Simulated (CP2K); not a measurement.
# GFN1-xTB run of C2H5Ga (GaH2(vinyl))

What is the energy difference between two shapes of C2H5Ga (GaH2(vinyl)) at GFN1-xTB? 

The calculation is run with CP2K 2026.2.

1 further run of the same task is left out (set aside as unsound or not needed).

**1. The structure to begin with**

C2H5Ga: 8 atoms, total charge 0, spin state singlet. SMILES: `[H][Ga]([H])[CH]=C`. The shape comes from GFN2-xTB, which is rough for such elements, and wasn't checked as a minimum.

Bond lengths: Ga1–C4 2.008 Å, C4–C5 1.330 Å, Ga1–H2 1.583 Å, Ga1–H3 1.581 Å, C4–H6 1.089 Å, C5–H7 1.087 Å, C5–H8 1.082 Å. Angles: Ga1–C4–C5 116.3°, Ga1–C4–H6 124.3°, C5–C4–H6 119.4°, H2–Ga1–C4 125.8°, H3–Ga1–C4 117.2°, C4–C5–H7 120.3°, C4–C5–H8 124.0°, H2–Ga1–H3 116.9°, H7–C5–H8 115.7°.

**2. Energy and forces at GFN1-xTB**

molecule.xyz reads:

```xyz
8

Ga     0.868700     1.147760    -0.366820
H      2.090380     1.610750    -1.261480
H      0.216720     2.238380     0.573760
C      0.079020    -0.697310    -0.319480
C     -0.935860    -0.882370     0.519840
H      0.429790    -1.531030    -0.926540
H     -1.296920    -0.060840     1.133910
H     -1.451840    -1.825340     0.646820
```

gas.inp reads:

```
&GLOBAL
   PROJECT gas
   RUN_TYPE ENERGY_FORCE
   PRINT_LEVEL MEDIUM
&END GLOBAL
&FORCE_EVAL
   METHOD QUICKSTEP
   &DFT
      &QS
         METHOD XTB
         EPS_DEFAULT 1.0E-10
         &XTB
            GFN_TYPE 1
            CHECK_ATOMIC_CHARGES F
         &END XTB
      &END QS
      &POISSON
         PERIODIC NONE
         POISSON_SOLVER ANALYTIC
      &END POISSON
      &SCF
         SCF_GUESS ATOMIC
         EPS_SCF 1.0E-07
         MAX_SCF 100
         ADDED_MOS 2
         &DIAGONALIZATION
            ALGORITHM STANDARD
         &END DIAGONALIZATION
         &MIXING
            METHOD BROYDEN_MIXING
            ALPHA 0.2
            NBUFFER 8
         &END MIXING
         &SMEAR ON
            METHOD FERMI_DIRAC
            ELECTRONIC_TEMPERATURE [K] 300
         &END SMEAR
      &END SCF
      &PRINT
         &MOMENTS
            PERIODIC F
            REFERENCE COM
            MAX_MOMENT 1
         &END MOMENTS
         &MO ON
            ENERGIES T
            OCCUPATION_NUMBERS T
            NDIGITS 6
            &EACH
               QS_SCF 0
            &END EACH
            ADD_LAST NUMERIC
         &END MO
         &HIRSHFELD OFF
         &END HIRSHFELD
      &END PRINT
   &END DFT
   &SUBSYS
      &CELL
         ABC 11.5 12.1 10.4
         PERIODIC NONE
      &END CELL
      &TOPOLOGY
         COORD_FILE_NAME molecule.xyz
         COORD_FILE_FORMAT XYZ
         &CENTER_COORDINATES
         &END CENTER_COORDINATES
      &END TOPOLOGY
   &END SUBSYS
   &PRINT
      &FORCES ON
      &END FORCES
   &END PRINT
&END FORCE_EVAL
```

On the command line:

```console
$ OMP_NUM_THREADS=1 cp2k.psmp -i gas.inp > gas.out 2>&1
```

Log:

```text
CP2K| version string:                                       CP2K version 2026.2
[...]
 GLOBAL| Method name                                                        CP2K
[...]
 GLOBAL| Run type                                                   ENERGY_FORCE
[...]
                             - Atoms:                                          8
[...]
                             - Spherical basis functions:                     27
[...]
 Number of electrons:                                                         16
[...]
     1 NoMix/Diag. 0.20E+00    0.0     0.26112786        -8.1745934141 -8.17E+00
[...]
    45 Broy./Diag. 0.20E+00    0.0     0.00000010        -8.1836625555  1.71E-08
  *** SCF run converged in    45 steps ***
[...]
  Fermi energy:                                                -0.29198218255457
[...]
 TB_DIPOLE| Moment [Debye]         -0.18038676      -0.34232196       0.03936749
 TB_DIPOLE| Derivative [a.u.]       0.00000000       0.00000000       0.00000000
[...]
 ENERGY| Total FORCE_EVAL ( QS ) energy [hartree]             -8.183662546161731
 FORCES| Atomic forces [hartree/bohr]
 FORCES|   Atom     x               y               z               |f|
 FORCES|      1  4.11041225E-03  6.19735281E-03 -1.49648166E-03   7.58565278E-03
 FORCES|      2 -3.76182104E-03 -3.10747591E-03  2.17135822E-03   5.34064608E-03
 FORCES|      3  1.64267798E-03 -3.85810911E-03 -2.73165820E-03   5.00453328E-03
 FORCES|      4  7.50290911E-03  1.13033430E-02 -2.66242688E-03   1.38256184E-02
 FORCES|      5 -2.71516016E-03 -2.90182418E-03  1.51045736E-03   4.25137151E-03
 FORCES|      6 -1.89296973E-03 -3.46146567E-03  4.32418960E-04   3.96888714E-03
 FORCES|      7 -3.02208125E-03 -1.58795289E-03  2.03418067E-03   3.97397289E-03
 FORCES|      8 -1.86396716E-03 -2.58386802E-03  7.42151518E-04   3.27132028E-03
 FORCES| Sum    -7.67615138E-17 -1.07119175E-16  1.32272665E-17
 FORCES| Total atomic force                                       1.32445491E-16
[...]
```

Wall time 0.3 s (1 thread of Arm Neoverse V2, shared host).

**3. The distorted shape at the same level**

molecule.xyz reads:

```xyz
8

Ga     0.852033     1.158490    -0.316497
H      2.118612     1.638049    -1.162243
H      0.147279     2.148981     0.571508
C      0.003049    -0.676780    -0.393385
C     -0.918684    -0.896799     0.512377
H      0.436464    -1.674431    -0.904025
H     -1.364131    -0.018200     1.029804
H     -1.478283    -1.745125     0.561900
```

gas.inp reads:

```
&global
   project_name gas
   run_type ENERGY_FORCE
   print_level MEDIUM
&end global

&force_eval
   method QUICKSTEP
   &dft
      &qs
         method XTB
         eps_default 1.0E-10
         &xtb
            gfn_type 1
            check_atomic_charges F
         &end xtb
      &end qs
      &poisson
         periodic NONE
         poisson_solver ANALYTIC
      &end poisson
      &scf
         scf_guess ATOMIC
         eps_scf 1.0E-07
         max_scf 100
         added_mos 2
         &diagonalization
            algorithm STANDARD
         &end diagonalization
         &mixing
            method BROYDEN_MIXING
            alpha 0.2
            nbuffer 8
         &end mixing
         &smear ON
            method FERMI_DIRAC
            electronic_temperature [K] 300
         &end smear
      &end scf
      &print
         &moments
            periodic F
            reference COM
            max_moment 1
         &end moments
         &mo ON
            energies T
            occupation_numbers T
            ndigits 6
            &each
               qs_scf 0
            &end each
            add_last NUMERIC
         &end mo
         &hirshfeld OFF
         &end hirshfeld
      &end print
   &end dft
   &subsys
      &cell
         abc 11.6 11.9 10.2
         periodic NONE
      &end cell
      &topology
         coord_file_name molecule.xyz
         coord_file_format XYZ
         &center_coordinates
         &end center_coordinates
      &end topology
   &end subsys
   &print
      &forces ON
      &end forces
   &end print
&end force_eval
```

On the command line:

```console
$ OMP_NUM_THREADS=1 cp2k.psmp -i gas.inp -o gas.out
```

Log:

```text
CP2K| version string:                                       CP2K version 2026.2
[...]
 GLOBAL| Method name                                                        CP2K
[...]
 GLOBAL| Run type                                                   ENERGY_FORCE
[...]
                             - Atoms:                                          8
[...]
                             - Spherical basis functions:                     27
[...]
 Number of electrons:                                                         16
[...]
     1 NoMix/Diag. 0.20E+00    0.0     0.26205228        -8.1596484783 -8.16E+00
[...]
    36 Broy./Diag. 0.20E+00    0.0     0.00000004        -8.1689693153  9.79E-09
  *** SCF run converged in    36 steps ***
[...]
  Fermi energy:                                                -0.28902026913577
[...]
 TB_DIPOLE| Moment [Debye]         -0.17515264      -0.10270711       0.17460879
 TB_DIPOLE| Derivative [a.u.]       0.00000000       0.00000000       0.00000000
[...]
 ENERGY| Total FORCE_EVAL ( QS ) energy [hartree]             -8.168969312911308
 FORCES| Atomic forces [hartree/bohr]
 FORCES|   Atom     x               y               z               |f|
 FORCES|      1  1.21206264E-02 -9.89362777E-03 -1.85237970E-02   2.42471547E-02
 FORCES|      2 -5.70660097E-03 -4.37594758E-03  4.37892175E-03   8.41957051E-03
 FORCES|      3 -6.49619740E-03  9.97654093E-03  9.56146563E-03   1.52693672E-02
 FORCES|      4  5.37567872E-02 -2.86672532E-02 -2.84222158E-02   6.72266757E-02
 FORCES|      5 -1.40989354E-02  5.30078995E-02  8.65120384E-03   5.55289178E-02
 FORCES|      6 -1.82300239E-02  4.02740286E-02  1.34912744E-02   4.62206192E-02
 FORCES|      7  3.27386988E-03 -1.14654466E-02  2.88315221E-04   1.19271881E-02
 FORCES|      8 -2.46195258E-02 -4.88561938E-02  1.05748320E-02   5.57214124E-02
 FORCES| Sum     6.24500451E-17  3.46944695E-17  9.88792381E-17
 FORCES| Total atomic force                                       1.21986959E-16
[...]
```

It took 0.3 s on 1 thread of Arm Neoverse V2, shared host.

**4. Summary of results**

At GFN1-xTB:

| quantity | value |
| --- | --- |
| first shape: total energy | -8.18366 Eh |
| first shape: dipole moment (from atomic charges alone) | 0.39 D |
| first shape: HOMO energy | -11.44 eV |
| first shape: LUMO energy | -7.05 eV |
| first shape: HOMO–LUMO gap | 4.39 eV |
| first shape: dispersion energy | -4.90 kJ/mol |
| first shape: largest force on an atom | 0.711 eV/Å |
| distorted shape: total energy | -8.16897 Eh |
| distorted shape: dipole moment (from atomic charges alone) | 0.27 D |
| distorted shape: HOMO energy | -11.40 eV |
| distorted shape: LUMO energy | -6.97 eV |
| distorted shape: HOMO–LUMO gap | 4.43 eV |
| distorted shape: dispersion energy | -4.92 kJ/mol |
| distorted shape: largest force on an atom | 3.457 eV/Å |
| energy change with the atoms displaced | 0.400 eV |

**Reading.** With the atoms displaced the energy rises by 0.40 eV (9.2 kcal/mol). The first shape isn't relaxed at this level, so the change isn't measured from a minimum. The largest force (first shape) is 0.71 eV/Å: the shape isn't a stationary point for this species at this level. The dipole (first shape) comes from point charges on the atoms alone, without atomic dipoles, so it is partial. The dipole (distorted shape) comes from point charges on the atoms alone, without atomic dipoles, so it is partial.
